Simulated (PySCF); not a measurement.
# C4H4N4Ti (+2): ligand-field states, part 2 of 2

PySCF 2.14.0. Atoms count from 0.

### 7 Ligand-field states: state-averaged CASSCF (angle to the S4 axis at 72°)

Job settings and geometry (Å):

```
{"job": {"kind": "lf", "basis": {"metal": "x2c-TZVPall", "ligand": "x2c-SVPall"}, "nevpt": true, "reuse": true}, "charge": 2, "metal": "Ti", "open_shell": "d2"}
Ti     0.000000     0.000000     0.000000
N      1.452597     1.452597     0.667477
C      2.225970     2.225970     1.022846
H      2.952268     2.952268     1.356585
N     -1.452597    -1.452597     0.667477
C     -2.225970    -2.225970     1.022846
H     -2.952268    -2.952268     1.356585
N     -1.452597     1.452597    -0.667477
C     -2.225970     2.225970    -1.022846
H     -2.952268     2.952268    -1.356585
N      1.452597    -1.452597    -0.667477
C      2.225970    -2.225970    -1.022846
H      2.952268    -2.952268    -1.356585
```

Level: state-averaged CASSCF of the metal d shell, SC-NEVPT2 on the averaged canonical orbitals, state-interaction spin-orbit coupling.

Standard output:

```text
basis functions 180, electrons 76, active (2e, 5o)
start from the orbitals of the previous structure
stage 1: DIIS on the effective Fock matrix, level shift 0.30
cycle   1  E = -1218.0244608030  dE = -1.218e+03  max|g| = 2.280e+00
cycle   2  E = -1223.1656936116  dE = -5.141e+00  max|g| = 8.321e-01
cycle   3  E = -1223.6670582463  dE = -5.014e-01  max|g| = 2.442e-01
cycle   4  E = -1223.7360194774  dE = -6.896e-02  max|g| = 8.967e-02
cycle   5  E = -1223.7470776038  dE = -1.106e-02  max|g| = 3.265e-02
cycle   6  E = -1223.7493184368  dE = -2.241e-03  max|g| = 1.644e-02
cycle   7  E = -1223.7498376585  dE = -5.192e-04  max|g| = 9.022e-03
cycle   8  E = -1223.7499790028  dE = -1.413e-04  max|g| = 4.644e-03
cycle   9  E = -1223.7500150101  dE = -3.601e-05  max|g| = 2.210e-03
cycle  10  E = -1223.7500238304  dE = -8.820e-06  max|g| = 1.025e-03
cycle  11  E = -1223.7500265210  dE = -2.691e-06  max|g| = 5.807e-04
cycle  12  E = -1223.7500273431  dE = -8.221e-07  max|g| = 3.643e-04
cycle  13  E = -1223.7500276427  dE = -2.996e-07  max|g| = 2.245e-04
cycle  14  E = -1223.7500277737  dE = -1.310e-07  max|g| = 1.300e-04
cycle  15  E = -1223.7500278179  dE = -4.425e-08  max|g| = 7.083e-05
cycle  16  E = -1223.7500278317  dE = -1.382e-08  max|g| = 3.746e-05
cycle  17  E = -1223.7500278357  dE = -3.942e-09  max|g| = 1.788e-05
cycle  18  E = -1223.7500278367  dE = -1.036e-09  max|g| = 7.890e-06
converged average energy = -1223.7500278367

 mult deg   label        CASSCF/cm-1   NEVPT2/cm-1
   3   1   3B1                 0.0           0.0
   3   2   3E               1716.5        2055.6
   3   1   3A2              3897.2        4563.1
   3   2   3E               7891.4        7623.6
   1   1   1B1              9338.6        7871.6
   1   1   1A1             12103.9        9954.2
   1   2   1E              13661.4       11895.1
   3   1   3B2             12435.7       13436.6
   1   1   1B2             14901.5       13755.9
   1   1   1A1             15598.3       13958.3
   1   2   1E              15805.5       14245.7
   1   1   1B1             16644.1       15196.7
   3   2   3E              19053.7       18569.0
   3   1   3A2             24208.5       22518.3
   1   1   1B2             25178.8       24136.4
   1   1   1A1             28279.4       25186.7
   1   1   1A2             28785.8       27298.1
   1   2   1E              28412.9       27383.3
   1   1   1A1             50361.0       44964.2

spin-orbit levels / cm-1
      0.00  x1  3B1 0.99
      4.34  x2  3B1 1.00
   2054.83  x1  3E 1.00
   2064.74  x1  3E 1.00
   2065.20  x1  3E 0.99
   2067.94  x2  3E 1.00
   2076.67  x1  3E 1.00
   4577.15  x2  3A2 1.00
   4581.20  x1  3A2 1.00
   7488.64  x1  3E 0.81 1B1 0.19
   7584.16  x1  3E 1.00
   7635.35  x2  3E 1.00
   7686.30  x1  3E 1.00
   7688.30  x1  3E 1.00
   7974.52  x1  1B1 0.81 3E 0.19
   9970.39  x1  1A1 1.00
  11905.72  x2  1E 1.00
  13449.17  x1  3B2 1.00
  13449.29  x2  3B2 1.00
  13766.23  x1  1B2 1.00
  13970.47  x1  1A1 1.00
  14258.78  x2  1E 1.00
  15211.40  x1  1B1 1.00
  18566.57  x1  3E 1.00
  18568.76  x1  3E 1.00
  18583.57  x2  3E 1.00
  18595.78  x1  3E 1.00
  18596.46  x1  3E 1.00
  22531.03  x2  3A2 1.00
  22532.03  x1  3A2 1.00
```

It took 8.1 s on 1 thread of Intel Xeon 6975P-C, shared host; peak memory 0.45 GiB.

From this job:

| quantity | value |
| --- | --- |
| spin-orbit constant ζ | 108 cm⁻¹ |

Powder susceptibility:

| T (K) | χT (cm³ K/mol) | μ(eff) |
| --- | --- | --- |
| 2 | 0.498 | 2.00 |
| 20 | 0.868 | 2.63 |
| 100 | 0.926 | 2.72 |
| 300 | 1.051 | 2.90 |

### 8 Ligand-field states: state-averaged CASSCF (angle to the S4 axis at 80°)

Job settings and geometry (Å):

```
{"job": {"kind": "lf", "basis": {"metal": "x2c-TZVPall", "ligand": "x2c-SVPall"}, "nevpt": true, "reuse": true}, "charge": 2, "metal": "Ti", "open_shell": "d2"}
Ti     0.000000     0.000000     0.000000
N      1.504147     1.504147     0.375080
C      2.304966     2.304966     0.574775
H      3.057039     3.057039     0.762315
N     -1.504147    -1.504147     0.375080
C     -2.304966    -2.304966     0.574775
H     -3.057039    -3.057039     0.762315
N     -1.504147     1.504147    -0.375080
C     -2.304966     2.304966    -0.574775
H     -3.057039     3.057039    -0.762315
N      1.504147    -1.504147    -0.375080
C      2.304966    -2.304966    -0.574775
H      3.057039    -3.057039    -0.762315
```

Level: state-averaged CASSCF of the metal d shell, SC-NEVPT2 on the averaged canonical orbitals, state-interaction spin-orbit coupling.

Standard output:

```text
basis functions 180, electrons 76, active (2e, 5o)
start from the orbitals of the previous structure
stage 1: DIIS on the effective Fock matrix, level shift 0.30
cycle   1  E = -1216.8827052603  dE = -1.217e+03  max|g| = 2.394e+00
cycle   2  E = -1223.0374734751  dE = -6.155e+00  max|g| = 9.051e-01
cycle   3  E = -1223.6433498615  dE = -6.059e-01  max|g| = 3.018e-01
cycle   4  E = -1223.7261358919  dE = -8.279e-02  max|g| = 9.611e-02
cycle   5  E = -1223.7398727031  dE = -1.374e-02  max|g| = 3.350e-02
cycle   6  E = -1223.7427396269  dE = -2.867e-03  max|g| = 1.924e-02
cycle   7  E = -1223.7434256946  dE = -6.861e-04  max|g| = 1.048e-02
cycle   8  E = -1223.7436134575  dE = -1.878e-04  max|g| = 5.305e-03
cycle   9  E = -1223.7436618719  dE = -4.841e-05  max|g| = 2.633e-03
cycle  10  E = -1223.7436750656  dE = -1.319e-05  max|g| = 1.424e-03
cycle  11  E = -1223.7436789375  dE = -3.872e-06  max|g| = 7.651e-04
cycle  12  E = -1223.7436801049  dE = -1.167e-06  max|g| = 4.710e-04
cycle  13  E = -1223.7436805297  dE = -4.249e-07  max|g| = 2.806e-04
cycle  14  E = -1223.7436807028  dE = -1.731e-07  max|g| = 1.598e-04
cycle  15  E = -1223.7436807579  dE = -5.506e-08  max|g| = 8.082e-05
cycle  16  E = -1223.7436807746  dE = -1.677e-08  max|g| = 4.513e-05
cycle  17  E = -1223.7436807791  dE = -4.507e-09  max|g| = 2.036e-05
cycle  18  E = -1223.7436807802  dE = -1.108e-09  max|g| = 9.622e-06
converged average energy = -1223.7436807802

 mult deg   label        CASSCF/cm-1   NEVPT2/cm-1
   3   1   3B1                 0.0           0.0
   3   2   3E                  4.6         487.3
   3   1   3A2               800.1        1686.0
   3   2   3E               6525.7        6274.1
   1   1   1B1              8131.8        6960.1
   1   1   1A1             12158.1        9976.6
   1   2   1E              12106.8       10477.5
   1   1   1B2             11742.8       10849.0
   1   1   1A1             13817.2       12431.6
   1   2   1E              14025.8       12631.9
   1   1   1B1             14483.5       13118.8
   3   1   3B2             15355.7       17270.7
   3   2   3E              20332.6       20921.1
   1   1   1A1             28538.6       24745.3
   3   1   3A2             27682.3       26850.9
   1   1   1B2             27763.0       27661.4
   1   2   1E              30014.8       29903.8
   1   1   1A2             32625.0       31961.8
   1   1   1A1             56596.8       53238.4

spin-orbit levels / cm-1
      0.00  x1  3B1 0.92 3E 0.08
     19.92  x2  3B1 0.96 3E 0.04
    517.89  x1  3E 0.98
    520.98  x1  3E 1.00
    539.48  x1  3E 1.00
    544.24  x2  3E 0.95 3B1 0.04
    563.52  x1  3E 0.92 3B1 0.08
   1738.20  x2  3A2 0.99
   1747.64  x1  3A2 0.98
   6219.84  x1  3E 0.93 1B1 0.07
   6276.44  x1  3E 1.00
   6318.32  x2  3E 1.00
   6359.79  x1  3E 1.00
   6361.77  x1  3E 1.00
   7059.34  x1  1B1 0.93 3E 0.07
  10024.30  x1  1A1 1.00
  10522.71  x2  1E 1.00
  10894.30  x1  1B2 1.00
  12476.23  x1  1A1 1.00
  12676.08  x2  1E 1.00
  13162.36  x1  1B1 1.00
  17315.36  x2  3B2 1.00
  17315.87  x1  3B2 1.00
  20963.96  x1  3E 1.00
  20965.45  x1  3E 1.00
  20967.61  x1  3E 1.00
  20967.69  x1  3E 1.00
  20968.01  x2  3E 1.00
  24791.86  x1  1A1 1.00
  26895.45  x2  3A2 1.00
```

Wall time 8.2 s (1 thread of Intel Xeon 6975P-C, shared host); peak memory 0.45 GiB.

In short:

| quantity | value |
| --- | --- |
| spin-orbit constant ζ | 111 cm⁻¹ |

Powder susceptibility:

| T (K) | χT (cm³ K/mol) | μ(eff) |
| --- | --- | --- |
| 2 | 0.056 | 0.67 |
| 20 | 0.457 | 1.91 |
| 100 | 0.749 | 2.45 |
| 300 | 1.171 | 3.06 |

### 9 Ligand-field states: state-averaged CASSCF (angle to the S4 axis at 90°)

Job settings and geometry (Å):

```
{"job": {"kind": "lf", "basis": {"metal": "x2c-TZVPall", "ligand": "x2c-SVPall"}, "nevpt": true, "reuse": true}, "charge": 2, "metal": "Ti", "open_shell": "d2"}
Ti     0.000000     0.000000     0.000000
N      1.527351     1.527351     0.000000
C      2.340523     2.340523     0.000000
H      3.104199     3.104199     0.000000
N     -1.527351    -1.527351     0.000000
C     -2.340523    -2.340523     0.000000
H     -3.104199    -3.104199     0.000000
N     -1.527351     1.527351     0.000000
C     -2.340523     2.340523     0.000000
H     -3.104199     3.104199     0.000000
N      1.527351    -1.527351     0.000000
C      2.340523    -2.340523     0.000000
H      3.104199    -3.104199     0.000000
```

With the program's defaults for keys left out, this is: state-averaged CASSCF of the metal d shell, SC-NEVPT2 on the averaged canonical orbitals, state-interaction spin-orbit coupling.

Standard output:

```text
basis functions 180, electrons 76, active (2e, 5o)
start from the orbitals of the previous structure
stage 1: DIIS on the effective Fock matrix, level shift 0.30
cycle   1  E = -1214.7824281438  dE = -1.215e+03  max|g| = 2.577e+00
cycle   2  E = -1222.8005259693  dE = -8.018e+00  max|g| = 8.847e-01
cycle   3  E = -1223.6034254005  dE = -8.029e-01  max|g| = 3.200e-01
cycle   4  E = -1223.7135831046  dE = -1.102e-01  max|g| = 1.023e-01
cycle   5  E = -1223.7333970007  dE = -1.981e-02  max|g| = 4.279e-02
cycle   6  E = -1223.7378219898  dE = -4.425e-03  max|g| = 2.462e-02
cycle   7  E = -1223.7390339829  dE = -1.212e-03  max|g| = 1.375e-02
cycle   8  E = -1223.7393924129  dE = -3.584e-04  max|g| = 7.322e-03
cycle   9  E = -1223.7395059056  dE = -1.135e-04  max|g| = 3.650e-03
cycle  10  E = -1223.7395428632  dE = -3.696e-05  max|g| = 1.980e-03
cycle  11  E = -1223.7395561674  dE = -1.330e-05  max|g| = 1.053e-03
cycle  12  E = -1223.7395612162  dE = -5.049e-06  max|g| = 6.510e-04
cycle  13  E = -1223.7395633377  dE = -2.122e-06  max|g| = 3.827e-04
cycle  14  E = -1223.7395641624  dE = -8.247e-07  max|g| = 2.175e-04
cycle  15  E = -1223.7395644423  dE = -2.799e-07  max|g| = 1.132e-04
cycle  16  E = -1223.7395645188  dE = -7.649e-08  max|g| = 6.208e-05
cycle  17  E = -1223.7395645381  dE = -1.931e-08  max|g| = 2.939e-05
cycle  18  E = -1223.7395645421  dE = -4.032e-09  max|g| = 1.714e-05
cycle  19  E = -1223.7395645429  dE = -8.083e-10  max|g| = 9.658e-06
converged average energy = -1223.7395645429

 mult deg   label        CASSCF/cm-1   NEVPT2/cm-1
   3   2   3Eg                 0.0           0.0
   3   1   3B2g              895.7         310.1
   3   1   3A2g               50.0         527.6
   3   2   3Eg              6622.2        5888.7
   1   1   1B2g             8208.0        6655.3
   1   1   1B1g            10917.1        9636.2
   1   2   1Eg             12164.5       10068.7
   1   1   1A1g            13059.5       10285.5
   1   1   1A1g            13699.9       11879.0
   1   2   1Eg             13997.0       12142.5
   1   1   1B2g            14472.9       12584.3
   3   1   3B1g            17817.6       20118.7
   3   2   3Eg             22176.6       23122.3
   1   1   1A1g            29376.2       24777.4
   3   1   3A2g            30712.7       30151.1
   1   1   1B1g            30114.5       30397.0
   1   2   1Eg             31980.0       32195.2
   1   1   1A2g            35897.7       35498.3
   1   1   1A1g            62560.9       60320.3

spin-orbit levels / cm-1
      0.00  x1  3Eg 0.86 3B2g 0.13
     18.74  x2  3Eg 0.89 3B2g 0.08 3A2g 0.03
     33.99  x1  3Eg 0.93 3A2g 0.07
     60.88  x1  3Eg 1.00
     77.88  x1  3Eg 1.00
    407.76  x2  3B2g 0.91 3Eg 0.07
    439.75  x1  3B2g 0.87 3Eg 0.13
    619.62  x2  3A2g 0.95 3Eg 0.04
    638.27  x1  3A2g 0.93 3Eg 0.07
   5866.76  x1  3Eg 0.94 1B2g 0.06
   5920.77  x1  3Eg 1.00
   5959.31  x2  3Eg 1.00
   5997.59  x1  3Eg 1.00
   5999.53  x1  3Eg 1.00
   6779.08  x1  1B2g 0.94 3Eg 0.06
   9708.35  x1  1B1g 1.00
  10140.61  x2  1Eg 1.00
  10359.21  x1  1A1g 1.00
  11950.11  x1  1A1g 1.00
  12213.24  x2  1Eg 1.00
  12654.31  x1  1B2g 1.00
  20188.86  x1  3B1g 1.00
  20189.12  x2  3B1g 1.00
  23185.51  x1  3Eg 1.00
  23190.15  x1  3Eg 1.00
  23195.73  x2  3Eg 1.00
  23196.99  x1  3Eg 1.00
  23200.97  x1  3Eg 1.00
  24852.74  x1  1A1g 1.00
  30221.40  x2  3A2g 1.00
```

Run time: 8.3 s. Hardware: 1 thread of Intel Xeon 6975P-C, shared host; peak memory 0.45 GiB.

In short:

| quantity | value |
| --- | --- |
| spin-orbit constant ζ | 113 cm⁻¹ |

Powder susceptibility:

| T (K) | χT (cm³ K/mol) | μ(eff) |
| --- | --- | --- |
| 2 | 0.021 | 0.41 |
| 20 | 0.242 | 1.39 |
| 100 | 0.720 | 2.40 |
| 300 | 1.209 | 3.11 |

### 10 The runs side by side

From the NEVPT2 states (cm⁻¹; the spread is that of the fitted one-electron ligand-field levels):

| step | setting | ground state | next state | orbital spread | Racah B | ζ | μ(eff), 300 K |
| --- | --- | --- | --- | --- | --- | --- | --- |
| 2 | as given | 3A2 | 3T2 at 5916 | 5146 | 614 | 106 | 2.86 |
| 3 | angle to the S4 axis at 45 | 3B1 | 3B2 at 3014 | 6952 | 618 | 106 | 2.87 |
| 4 | angle to the S4 axis at 50 | 3B1 | 3B2 at 4370 | 6047 | 617 | 106 | 2.86 |
| 5 | angle to the S4 axis at 60 | 3B1 | 3E at 4871 | 7148 | 624 | 106 | 2.86 |
| 6 | angle to the S4 axis at 65 | 3B1 | 3E at 3720 | 9477 | 648 | 107 | 2.87 |
| 7 | angle to the S4 axis at 72 | 3B1 | 3E at 2056 | 13336 | 683 | 108 | 2.90 |
| 8 | angle to the S4 axis at 80 | 3B1 | 3E at 487 | 17797 | 721 | 111 | 3.06 |
| 9 | angle to the S4 axis at 90 | 3Eg | 3B2g at 310 | 20698 | 753 | 113 | 3.11 |

### 11 What came out

This closing draws on all 2 parts.

| quantity | value |
| --- | --- |
| spin-orbit constant ζ (step 2, state-averaged CASSCF) | 106 cm⁻¹ |
| ground multiplicity, μ(eff) at 300 K (step 2, 4 donors at 2.16 Å) | 3, 2.86 μB |
| ground multiplicity, μ(eff) at 300 K (step 3, 4 donors at 2.16 Å) | 3, 2.87 μB |
| ground multiplicity, μ(eff) at 300 K (step 4, 4 donors at 2.16 Å) | 3, 2.86 μB |
| ground multiplicity, μ(eff) at 300 K (step 5, 4 donors at 2.16 Å) | 3, 2.86 μB |
| ground multiplicity, μ(eff) at 300 K (step 6, 4 donors at 2.16 Å) | 3, 2.87 μB |
| ground multiplicity, μ(eff) at 300 K (step 7, 4 donors at 2.16 Å) | 3, 2.90 μB |
| ground multiplicity, μ(eff) at 300 K (step 8, 4 donors at 2.16 Å) | 3, 3.06 μB |
| ground multiplicity, μ(eff) at 300 K (step 9, 4 donors at 2.16 Å) | 3, 3.11 μB |

In step 2, χT goes from 0.94 at 2 K to 1.02 cm³ K/mol at 300 K, as higher levels fill or mix in. The spread of the ligand-field levels runs from 5146 cm⁻¹ (as given) to 20698 cm⁻¹ (angle to the S4 axis at 90); μ(eff) at 300 K: 2.86 to 3.11 μB.
